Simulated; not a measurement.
# C2H7BSSi: molecular dynamics

Aim: follow the molecule's vibrations and see whether its bonds hold. The start is relaxed first. Runs: 250 steps of 1 fs under a Langevin thermostat, set from 500 K to 10 K by a schedule; 40 steps of 2 fs under a Langevin thermostat at 700 K. SMILES of the start: [SiH3]B1CSC1.

Method: RKS PBE/STO-3G.

### 1 Starting point

Bond lengths: Si1–B2 1.918 Å, B2–C3 1.576 Å, C3–S4 1.857 Å, B2–C5 1.618 Å, S4–C5 1.871 Å, Si1–H6 1.533 Å, Si1–H7 1.471 Å, Si1–H8 1.410 Å, C3–H9 1.138 Å, C3–H10 1.151 Å, C5–H11 1.082 Å, C5–H12 1.089 Å. Angles (14 of 22 angles, heavy atoms first): Si1–B2–C3 136.4°, Si1–B2–C5 136.9°, C3–B2–C5 86.7°, B2–C3–S4 101.7°, C3–S4–C5 72.0°, B2–C5–S4 99.5°, B2–Si1–H6 107.4°, B2–Si1–H7 108.6°, B2–Si1–H8 110.9°, B2–C3–H9 114.7°, B2–C3–H10 112.2°, S4–C3–H9 111.7°, S4–C3–H10 108.5°, B2–C5–H11 110.0°.

Coordinates:

```xyz
12

Si   -1.6073   -0.9824    0.5160
B    -0.0301   -0.0196    0.0014
C     1.1244    0.7577    0.7416
S     2.2305    1.2273   -0.6736
C     0.7555    0.3126   -1.3732
H    -2.5492    0.0146    1.2009
H    -2.2937   -1.4427   -0.7013
H    -1.2877   -2.0434    1.3874
H     0.7816    1.6705    1.3292
H     1.7162    0.0780    1.4574
H     1.0718   -0.6061   -1.8504
H     0.1649    0.9784   -2.0015
```

### 2 Preparing the start

File input.yaml:

```yaml
crystal:
  periodic: [false, false, false]
  atoms:
    - { symbol: Si, position_ang: [-1.6073, -0.9824, 0.516] }
    - { symbol: B, position_ang: [-0.0301, -0.0196, 0.0014] }
    - { symbol: C, position_ang: [1.1244, 0.7577, 0.7416] }
    - { symbol: S, position_ang: [2.2305, 1.2273, -0.6736] }
    - { symbol: C, position_ang: [0.7555, 0.3126, -1.3732] }
    - { symbol: H, position_ang: [-2.5492, 0.0146, 1.2009] }
    - { symbol: H, position_ang: [-2.2937, -1.4427, -0.7013] }
    - { symbol: H, position_ang: [-1.2877, -2.0434, 1.3874] }
    - { symbol: H, position_ang: [0.7816, 1.6705, 1.3292] }
    - { symbol: H, position_ang: [1.7162, 0.078, 1.4574] }
    - { symbol: H, position_ang: [1.0718, -0.6061, -1.8504] }
    - { symbol: H, position_ang: [0.1649, 0.9784, -2.0015] }
basis:
  gaussian: { orbitals: STO-3G }
hamiltonian:
  xc: pbe
relax:
  f_tol: 0.02
  max_steps: 40
scf:
  lower_state_search: "off"
```

Run with:

```console
$ dft run input.yaml --threads 1 --pin off --max-ram 2048MiB --backend cpu --events-out ev --progress --plain --runs-dir out
```

Log, cut to the lines that bear on the results:

```text
Warning: RAYON_NUM_THREADS=1 ignored (pool sized by the plan → 1); use --threads N
[...]
Functional definition: PBE
[...]
554 factors; integrals over basis functions are off by at most 1.7e-5 eV
[...]
mean field -21317.21187508 eV, -783.3930870840 hartree, gradient 2.5e-6 eV, S^2 0.000000; 0 other end points of the search recorded, 0 dependent functions left out
[...]
reference -21317.21189970 eV, -783.3930879888 hartree; 27, 27 occupied and 13, 13 virtual orbitals, 554 factors
relax step   1: F+E_penalty+E_count = -21317.21187508 eV  Δ(F+E_penalty+E_count) = +0.000e0 eV  max|allowed force component| = 3.280e0 eV/Å  Δτ_max = 0.0000 Å  (13 SCF iters, accepted)
[...]
relax step   4: F+E_penalty+E_count = -21317.98117967 eV  Δ(F+E_penalty+E_count) = -6.328e-3 eV  max|allowed force component| = 9.915e-2 eV/Å  Δτ_max = 0.0209 Å  (17 SCF iters, accepted)
[...]
relax step   5: F+E_penalty+E_count = -21317.98162573 eV  Δ(F+E_penalty+E_count) = -4.461e-4 eV  max|allowed force component| = 1.324e-2 eV/Å  Δτ_max = 0.0051 Å  (11 SCF iters, accepted)
Total energy: -21317.98165041 eV, -783.4213758055 hartree
Atom 0 at    -1.593111    -0.916232     0.478594 Å, force     0.011918     0.002455     0.010492 eV/Å
Atom 1 at     0.063208     0.027762    -0.029231 Å, force     0.004458     0.008519    -0.013241 eV/Å
Atom 2 at     1.157842     0.764077     0.864306 Å, force    -0.009444    -0.013194     0.008653 eV/Å
Atom 3 at     2.145033     1.203905    -0.639356 Å, force     0.006697     0.002951    -0.013201 eV/Å
Atom 4 at     0.742284     0.300380    -1.443381 Å, force    -0.007787    -0.005506     0.005651 eV/Å
Atom 5 at    -2.490548    -0.011706     1.187498 Å, force    -0.002829    -0.001562    -0.001392 eV/Å
Atom 6 at    -2.320110    -1.467620    -0.655211 Å, force     0.001604     0.000938     0.001229 eV/Å
Atom 7 at    -1.288195    -2.012629     1.390315 Å, force    -0.005527    -0.000854    -0.002917 eV/Å
Atom 8 at     0.787578     1.639075     1.443935 Å, force    -0.002805     0.000792     0.000266 eV/Å
Atom 9 at     1.691981     0.111835     1.591043 Å, force    -0.000685     0.001817     0.002679 eV/Å
Atom 10 at     1.042107    -0.610994    -2.007847 Å, force     0.002497     0.001604     0.000348 eV/Å
Atom 11 at     0.138832     0.917048    -2.146764 Å, force     0.001903     0.002039     0.001434 eV/Å
Dipole moment:    -0.091073    -0.050104     0.028311 e Å
Checks for a lower state left out: stability, starts, cluster_reference, orbital_swaps, neighbouring_geometries, increment
```

Wall time 10 s (1 thread of Arm Neoverse V2, shared host); peak memory 0.14 GiB.

Step by step:

| step | energy from step 1 (eV) | largest force component (eV/Å) |
| --- | --- | --- |
| 1 | 0.0000 | 3.2796 |
| 2 | -0.6663 | 1.6322 |
| 3 | -0.7630 | 0.5974 |
| 4 | -0.7693 | 0.0992 |
| 5 | -0.7698 | 0.0132 |

Step 1 is the start.

After: Bond lengths: Si1–B2 1.973 Å, B2–C3 1.593 Å, C3–S4 1.852 Å, B2–C5 1.592 Å, S4–C5 1.852 Å, Si1–H6 1.458 Å, Si1–H7 1.455 Å, Si1–H8 1.458 Å, C3–H9 1.113 Å, C3–H10 1.113 Å, C5–H11 1.113 Å, C5–H12 1.113 Å. Angles (14 of 22 angles, heavy atoms first): Si1–B2–C3 130.8°, Si1–B2–C5 132.0°, C3–B2–C5 97.2°, B2–C3–S4 91.2°, C3–S4–C5 80.4°, B2–C5–S4 91.2°, B2–Si1–H6 110.2°, B2–Si1–H7 113.6°, B2–Si1–H8 110.2°, B2–C3–H9 115.3°, B2–C3–H10 115.2°, S4–C3–H9 114.4°, S4–C3–H10 114.4°, B2–C5–H11 115.2°.

### 3 Run 1

250 steps of 1 fs under a Langevin thermostat, set from 500 K to 10 K by a schedule, from the relaxed start.

File input.yaml:

```yaml
crystal:
  periodic: [false, false, false]
  atoms:
    - { symbol: Si, position_ang: [-1.593111, -0.916232, 0.478594] }
    - { symbol: B, position_ang: [0.063208, 0.027762, -0.029231] }
    - { symbol: C, position_ang: [1.157842, 0.764077, 0.864306] }
    - { symbol: S, position_ang: [2.145033, 1.203905, -0.639356] }
    - { symbol: C, position_ang: [0.742284, 0.30038, -1.443381] }
    - { symbol: H, position_ang: [-2.490548, -0.011706, 1.187498] }
    - { symbol: H, position_ang: [-2.32011, -1.46762, -0.655211] }
    - { symbol: H, position_ang: [-1.288195, -2.012629, 1.390315] }
    - { symbol: H, position_ang: [0.787578, 1.639075, 1.443935] }
    - { symbol: H, position_ang: [1.691981, 0.111835, 1.591043] }
    - { symbol: H, position_ang: [1.042107, -0.610994, -2.007847] }
    - { symbol: H, position_ang: [0.138832, 0.917048, -2.146764] }
basis:
  gaussian: { orbitals: STO-3G }
hamiltonian:
  xc: pbe
md:
  timestep: 1.0
  n_steps: 250
  ensemble: nvt_langevin
  temperature: 500.0
  initial_velocities: maxwell_boltzmann
  seed: 32196
  friction: 0.05
  temperature_schedule:
    - { n_steps: 62, end_temperature: 500.0 }
    - { n_steps: 188, end_temperature: 10.0 }
scf:
  lower_state_search: "off"
```

Run with:

```console
$ dft run input.yaml --threads 1 --pin off --max-ram 2048MiB --backend cpu --events-out ev --progress --plain --runs-dir out
```

Log, cut to the lines that bear on the results:

```text
Warning: RAYON_NUM_THREADS=1 ignored (pool sized by the plan → 1); use --threads N
[...]
[... 1 set-up line as earlier in the session ...]
[...]
551 factors; integrals over basis functions are off by at most 1.4e-5 eV
[...]
mean field -21317.98163445 eV, -783.4213752191 hartree, gradient 5.4e-6 eV, S^2 0.000000; 0 other end points of the search recorded, 0 dependent functions left out
[...]
reference -21317.98165913 eV, -783.4213761259 hartree; 27, 27 occupied and 13, 13 virtual orbitals, 551 factors
md step     0: t =     0.00 fs  T =   458.3 K (target 500.0 K)  F+E_penalty+E_count = -21317.98163445 eV  E_kin = 0.710930 eV  (13 SCF iters)
[...]
md step    18: t =    18.00 fs  T =   369.6 K (target 500.0 K)  F+E_penalty+E_count = -21317.59427849 eV  E_kin = 0.573288 eV  (18 SCF iters)
[...]
md step    36: t =    36.00 fs  T =   433.1 K (target 500.0 K)  F+E_penalty+E_count = -21317.49162066 eV  E_kin = 0.671864 eV  (18 SCF iters)
[...]
md step    54: t =    54.00 fs  T =   410.8 K (target 500.0 K)  F+E_penalty+E_count = -21317.61996149 eV  E_kin = 0.637138 eV  (19 SCF iters)
[...]
md step    70: t =    70.00 fs  T =   269.6 K (target 480.5 K)  F+E_penalty+E_count = -21317.39089207 eV  E_kin = 0.418174 eV  (17 SCF iters)
md step    71: t =    71.00 fs  T =   359.6 K (target 477.8 K)  F+E_penalty+E_count = -21317.42971774 eV  E_kin = 0.557750 eV  (17 SCF iters)
```

### 4 The log goes on: dynamics from the start

Output, continued, cut to the lines that bear on the results:

```text
md step    72: t =    72.00 fs  T =   463.3 K (target 475.2 K)  F+E_penalty+E_count = -21317.55022739 eV  E_kin = 0.718689 eV  (17 SCF iters)
[...]
md step    97: t =    97.00 fs  T =   446.4 K (target 410.1 K)  F+E_penalty+E_count = -21317.61793084 eV  E_kin = 0.692402 eV  (18 SCF iters)
[...]
md step   122: t =   122.00 fs  T =   383.4 K (target 344.9 K)  F+E_penalty+E_count = -21317.31327692 eV  E_kin = 0.594692 eV  (19 SCF iters)
[...]
md step   147: t =   147.00 fs  T =   329.5 K (target 279.8 K)  F+E_penalty+E_count = -21317.54030516 eV  E_kin = 0.511056 eV  (18 SCF iters)
[...]
md step   171: t =   171.00 fs  T =   227.6 K (target 217.2 K)  F+E_penalty+E_count = -21317.59575048 eV  E_kin = 0.353091 eV  (19 SCF iters)
md step   172: t =   172.00 fs  T =   265.0 K (target 214.6 K)  F+E_penalty+E_count = -21317.64245851 eV  E_kin = 0.411052 eV  (19 SCF iters)
```

### 5 The output, continued: dynamics from the start

Output, continued, cut to the lines that bear on the results:

```text
md step   173: t =   173.00 fs  T =   281.2 K (target 212.0 K)  F+E_penalty+E_count = -21317.69395032 eV  E_kin = 0.436168 eV  (19 SCF iters)
[...]
md step   192: t =   192.00 fs  T =   137.2 K (target 162.5 K)  F+E_penalty+E_count = -21317.63677471 eV  E_kin = 0.212825 eV  (19 SCF iters)
[...]
md step   211: t =   211.00 fs  T =   135.3 K (target 113.0 K)  F+E_penalty+E_count = -21317.80400703 eV  E_kin = 0.209857 eV  (18 SCF iters)
[...]
md step   230: t =   230.00 fs  T =    78.4 K (target 63.4 K)  F+E_penalty+E_count = -21317.83198825 eV  E_kin = 0.121559 eV  (18 SCF iters)
[...]
md step   249: t =   249.00 fs  T =    72.5 K (target 13.9 K)  F+E_penalty+E_count = -21317.89809782 eV  E_kin = 0.112390 eV  (19 SCF iters)
[...]
md step   250: t =   250.00 fs  T =    77.3 K (target 11.3 K)  F+E_penalty+E_count = -21317.91244063 eV  E_kin = 0.119922 eV  (19 SCF iters)
[...]
Atom 4 at     0.749648     0.207444    -1.667733 Å, force     0.257597     0.453106     0.230047 eV/Å
Atom 5 at    -2.727455    -0.208688     0.766265 Å, force    -0.089866     0.277259     0.081348 eV/Å
Atom 6 at    -2.376593    -1.824985    -0.856361 Å, force     0.390599     0.288432     0.032948 eV/Å
Atom 7 at    -1.303408    -1.961427     1.212753 Å, force     0.097506     0.107704    -0.105773 eV/Å
Atom 8 at     0.164723     2.053444     0.850844 Å, force    -0.047835    -0.011529    -0.101871 eV/Å
Atom 9 at     1.117034     0.722706     1.527408 Å, force     0.013360    -0.042899    -0.268094 eV/Å
Atom 10 at     1.217486    -0.693444    -2.113061 Å, force     0.030996    -0.286436     0.257300 eV/Å
Atom 11 at     0.245016     0.693794    -2.524771 Å, force    -0.290951     0.204043    -0.096331 eV/Å
Dipole moment:    -0.069880    -0.024216    -0.023931 e Å
Checks for a lower state left out: stability, starts, cluster_reference, orbital_swaps, neighbouring_geometries, increment
```

Run time: 6.6 min. Hardware: 1 thread of Arm Neoverse V2, shared host; peak memory 0.084 GiB.

### 6 Frames and traces

One step in 13; energies are changes from step 0:

| time (fs) | T (K) | potential energy change (meV/atom) |
| --- | --- | --- |
| 0.0 | 458 | 0.0 |
| 13.0 | 244 | 36.4 |
| 26.0 | 448 | 34.1 |
| 39.0 | 326 | 48.6 |
| 52.0 | 435 | 29.4 |
| 65.0 | 285 | 47.3 |
| 78.0 | 474 | 34.4 |
| 91.0 | 361 | 33.3 |
| 104.0 | 459 | 45.5 |
| 117.0 | 333 | 61.9 |
| 130.0 | 388 | 37.1 |
| 143.0 | 426 | 28.9 |
| 156.0 | 423 | 31.8 |
| 169.0 | 338 | 28.3 |
| 182.0 | 282 | 25.8 |
| 195.0 | 169 | 18.7 |
| 208.0 | 118 | 17.8 |
| 221.0 | 105 | 12.0 |
| 234.0 | 64 | 14.2 |
| 247.0 | 71 | 8.5 |
| 250.0 | 77 | 5.8 |

time (fs), T (K) and a bar:
```
      0.0        458 ############################
     11.0        216 ##########
     22.0        389 #######################
     33.0        456 ############################
     43.0        318 ##################
     54.0        411 #########################
     65.0        285 ################
     76.0        482 ##############################
     87.0        374 ######################
     98.0        405 ########################
    109.0        374 ######################
    120.0        400 ########################
    130.0        388 #######################
    141.0        431 ##########################
    152.0        346 ####################
    163.0        218 ###########
    174.0        274 ###############
    185.0        223 ###########
    196.0        139 #####
    207.0        121 ###
    217.0        123 ####
    228.0         74 
    239.0        108 ###
    250.0         77
```

### 7 Frames from the trajectory

Positions (Å) and forces (eV/Å):

```xyz
12
time_fs=31.0 T=475 dE=0.3444
Si   -1.624   -0.923    0.457    1.454    0.242   -0.498
B     0.069    0.063    0.075   -2.086    0.160   -0.772
C     1.106    0.814    0.953    2.097   -1.393   -0.200
S     2.129    1.131   -0.608    0.317    0.312    0.756
C     0.670    0.341   -1.369   -0.437   -1.080    0.101
H    -2.613    0.046    0.817   -0.650    0.364   -0.107
H    -1.964   -1.720   -0.719   -0.326    0.028    0.256
H    -1.448   -1.735    1.618   -0.075   -0.672    0.485
H     0.750    1.733    1.425   -0.045    0.420    0.616
H     1.638    0.106    1.693   -0.658    1.290   -0.498
H     0.839   -0.709   -1.754    0.264    0.630   -0.526
H     0.123    0.925   -2.154    0.145   -0.300    0.388
12
time_fs=62.0 T=396 dE=0.4063
Si   -1.636   -0.904    0.513    0.285    2.160   -0.812
B     0.058    0.027    0.074    0.406    0.450   -0.032
C     1.118    0.944    0.882   -1.346   -1.585    1.549
S     2.084    1.263   -0.602    1.954    1.071    0.388
C     0.791    0.259   -1.322   -0.479   -0.982   -1.853
H    -2.654    0.191    0.608    0.435   -0.783   -0.144
H    -1.939   -1.785   -0.584   -0.388   -0.482    0.011
H    -1.545   -1.486    1.795   -0.128   -0.858    0.943
H     0.635    1.752    1.440   -0.279    1.153   -0.248
H     1.581    0.407    1.748    0.517   -0.265   -0.500
H     1.154   -0.607   -1.958   -0.295    0.255    0.733
H     0.248    0.886   -2.058   -0.682   -0.136   -0.035
12
time_fs=94.0 T=426 dE=0.4081
Si   -1.607   -0.930    0.458   -2.098    0.900    2.099
B     0.050   -0.076    0.024    1.266    0.620   -1.325
C     1.026    0.901    0.822   -0.085   -2.303   -0.101
S     1.944    1.312   -0.677    0.406    1.105   -0.801
C     0.739    0.139   -1.440    0.127    0.210    1.550
H    -2.767    0.075    0.659    1.441   -0.959   -0.380
H    -2.059   -1.842   -0.540   -0.191   -0.651   -0.438
H    -1.519   -1.572    1.804   -0.026    0.070   -0.849
H     0.455    1.633    1.358   -0.367    1.500    0.814
H     1.662    0.347    1.539   -0.032    0.103    0.415
H     1.310   -0.653   -1.938   -0.398   -0.620   -0.367
H     0.006    0.607   -2.116   -0.043    0.024   -0.616
12
time_fs=125.0 T=479 dE=0.3538
Si   -1.559   -0.961    0.435   -1.119   -1.518    0.603
B     0.066   -0.074   -0.073    0.404   -0.277   -1.610
C     0.925    0.918    0.785    1.344    0.154   -0.410
S     1.927    1.366   -0.742   -1.018   -0.778   -0.730
C     0.766    0.042   -1.553    0.244    0.884    2.509
H    -2.675   -0.021    0.334    0.050    0.011    0.181
H    -1.971   -2.148   -0.354    0.331    0.589    0.119
H    -1.447   -1.478    1.820   -0.195    0.408   -0.438
H     0.298    1.764    1.130   -0.023    0.215    0.349
H     1.563    0.570    1.657   -0.679    0.120   -0.685
H     1.298   -0.865   -1.858    0.625   -0.537    0.007
H     0.101    0.259   -2.414    0.036    0.728    0.106
12
time_fs=156.0 T=423 dE=0.3814
Si   -1.625   -1.098    0.316    1.173   -0.354    0.395
B    -0.069    0.015   -0.197    0.770   -0.081   -1.246
C     0.834    0.989    0.669    1.128   -1.005    0.267
S     1.907    1.402   -0.764    0.621    0.935   -0.261
C     0.904    0.113   -1.565   -0.645   -1.570    2.776
H    -2.702   -0.237    0.537   -1.354    1.104    0.203
H    -2.050   -2.023   -0.682   -0.110   -0.551   -0.533
H    -1.484   -1.815    1.591    0.251    0.097   -0.295
H     0.532    1.851    1.280   -0.549    0.103    0.180
H     1.414    0.287    1.357   -0.450    0.569   -0.121
H     1.466   -0.845   -1.698   -0.050    0.073    0.034
H     0.454    0.306   -2.515   -0.786    0.680   -1.398
12
time_fs=188.0 T=224 dE=0.2877
Si   -1.699   -1.096    0.213   -0.011   -0.192    0.797
B    -0.122   -0.013   -0.281   -0.348   -0.258   -1.593
C     0.698    0.965    0.596    1.042    0.211    0.425
S     1.886    1.359   -0.800    0.022    0.359    1.237
C     0.788    0.161   -1.612   -0.789    0.060    1.350
H    -2.846   -0.436    0.834    0.276    0.388   -0.110
H    -2.313   -1.994   -0.736    0.195   -0.171   -0.416
H    -1.163   -1.905    1.312   -0.095   -0.156   -0.154
H     0.121    1.811    0.976   -0.371    0.794    0.178
H     1.128    0.499    1.512    0.293   -0.002   -0.108
H     1.290   -0.715   -1.960    0.841   -1.636   -0.399
H     0.317    0.564   -2.487   -1.056    0.602   -1.207
12
time_fs=219.0 T=92 dE=0.1392
Si   -1.679   -1.063    0.226   -1.225   -0.836    0.090
B    -0.162    0.021   -0.370    0.773    0.143   -0.023
C     0.648    1.019    0.570    0.539   -0.575    0.138
S     1.923    1.314   -0.771   -0.488   -0.463    0.391
C     0.765    0.161   -1.688   -0.620    1.203    1.192
H    -2.733   -0.199    0.797    0.413   -0.114   -0.155
H    -2.373   -1.837   -0.833    0.427    0.269    0.395
H    -1.355   -2.022    1.321    0.078    0.508   -0.592
H     0.092    1.916    0.889   -0.154    0.467    0.007
H     1.011    0.544    1.540   -0.036    0.326   -0.811
H     1.212   -0.764   -2.043    0.396   -0.767   -0.426
H     0.284    0.682   -2.541   -0.103   -0.163   -0.204
12
time_fs=250.0 T=77 dE=0.0692
Si   -1.688   -1.016    0.162   -0.432   -0.698    0.114
B    -0.135    0.077   -0.343    0.565    0.372    0.157
C     0.711    1.125    0.566   -0.597   -0.451   -0.051
S     1.929    1.361   -0.795    0.103   -0.212   -0.250
C     0.750    0.207   -1.668    0.258    0.453    0.230
H    -2.728   -0.209    0.766   -0.090    0.277    0.081
H    -2.377   -1.825   -0.856    0.391    0.288    0.033
H    -1.303   -1.961    1.213    0.098    0.108   -0.106
H     0.165    2.053    0.851   -0.048   -0.011   -0.102
H     1.117    0.723    1.527    0.013   -0.043   -0.268
H     1.218   -0.693   -2.113    0.031   -0.286    0.257
H     0.245    0.694   -2.525   -0.291    0.204   -0.096
```

Reading of run 1. Under a schedule from 500 to 10 K over 250 fs, the atoms average 86 K over the last tenth of the run. Such a rate, of order 10^15 K/s, is far beyond any furnace or quench, and the atoms lag the set-point. The bonds all hold.

### 8 Run 2

40 steps of 2 fs under a Langevin thermostat at 700 K, starting from the last frame of an earlier run, with new velocities.

File input.yaml:

```yaml
crystal:
  periodic: [false, false, false]
  atoms:
    - { symbol: Si, position_ang: [-1.6881, -1.016319, 0.161581] }
    - { symbol: B, position_ang: [-0.135356, 0.077054, -0.342485] }
    - { symbol: C, position_ang: [0.711026, 1.125235, 0.565659] }
    - { symbol: S, position_ang: [1.929233, 1.361191, -0.794878] }
    - { symbol: C, position_ang: [0.749648, 0.207444, -1.667733] }
    - { symbol: H, position_ang: [-2.727455, -0.208688, 0.766265] }
    - { symbol: H, position_ang: [-2.376593, -1.824985, -0.856361] }
    - { symbol: H, position_ang: [-1.303408, -1.961427, 1.212753] }
    - { symbol: H, position_ang: [0.164723, 2.053444, 0.850844] }
    - { symbol: H, position_ang: [1.117034, 0.722706, 1.527408] }
    - { symbol: H, position_ang: [1.217486, -0.693444, -2.113061] }
    - { symbol: H, position_ang: [0.245016, 0.693794, -2.524771] }
basis:
  gaussian: { orbitals: STO-3G }
hamiltonian:
  xc: pbe
md:
  timestep: 2.0
  n_steps: 40
  ensemble: nvt_langevin
  temperature: 700.0
  initial_velocities: maxwell_boltzmann
  seed: 902637
  friction: 0.02
scf:
  lower_state_search: "off"
```

Run with:

```console
$ dft run input.yaml --threads 1 --pin off --max-ram 2048MiB --backend cpu --events-out ev --progress --plain --runs-dir out
```

Log, cut to the lines that bear on the results:

```text
Warning: RAYON_NUM_THREADS=1 ignored (pool sized by the plan → 1); use --threads N
[...]
[... 1 set-up line as earlier in the session ...]
[...]
553 factors; integrals over basis functions are off by at most 1.4e-5 eV
[...]
mean field -21317.91243531 eV, -783.4188321976 hartree, gradient 8.2e-6 eV, S^2 0.000000; 0 other end points of the search recorded, 0 dependent functions left out
[...]
reference -21317.91245997 eV, -783.4188331039 hartree; 27, 27 occupied and 13, 13 virtual orbitals, 553 factors
md step     0: t =     0.00 fs  T =   641.7 K  F+E_penalty+E_count = -21317.91243531 eV  E_kin = 0.995302 eV  (13 SCF iters)
[...]
md step    10: t =    20.00 fs  T =   271.4 K  F+E_penalty+E_count = -21317.56494837 eV  E_kin = 0.420918 eV  (18 SCF iters)
[...]
md step    20: t =    40.00 fs  T =   409.1 K  F+E_penalty+E_count = -21317.23392675 eV  E_kin = 0.634566 eV  (17 SCF iters)
[...]
Atom 3 at     1.790895     1.336640    -0.814335 Å, force     0.400299     0.982310     0.332443 eV/Å
Atom 4 at     0.957366     0.029382    -1.779652 Å, force     0.275723    -1.269128     0.123780 eV/Å
Atom 5 at    -2.835570    -0.425991    -0.389001 Å, force     0.258854    -0.846249     0.298372 eV/Å
Atom 6 at    -1.906577    -2.360902    -1.530522 Å, force     0.050566     0.465247     1.252993 eV/Å
Atom 7 at    -1.466138    -1.974070     0.916200 Å, force    -0.386462    -0.697995     0.678566 eV/Å
Atom 8 at    -0.393617     1.590270     0.592926 Å, force     1.251728     0.154818    -0.397059 eV/Å
Atom 9 at     0.503148     0.253410     1.231695 Å, force     1.523360     0.695926     0.385279 eV/Å
Atom 10 at     1.651422    -0.846700    -1.711920 Å, force    -0.332776    -0.195508    -0.751923 eV/Å
Atom 11 at     0.709862     0.247852    -2.834271 Å, force     0.040329    -0.092611    -0.133437 eV/Å
Dipole moment:    -0.156569    -0.201180     0.035208 e Å
Checks for a lower state left out: stability, starts, cluster_reference, orbital_swaps, neighbouring_geometries, increment
```

Run time: 65 s. Hardware: 1 thread of Arm Neoverse V2, shared host; peak memory 0.083 GiB.

(Part 1 of 2 ends here.)
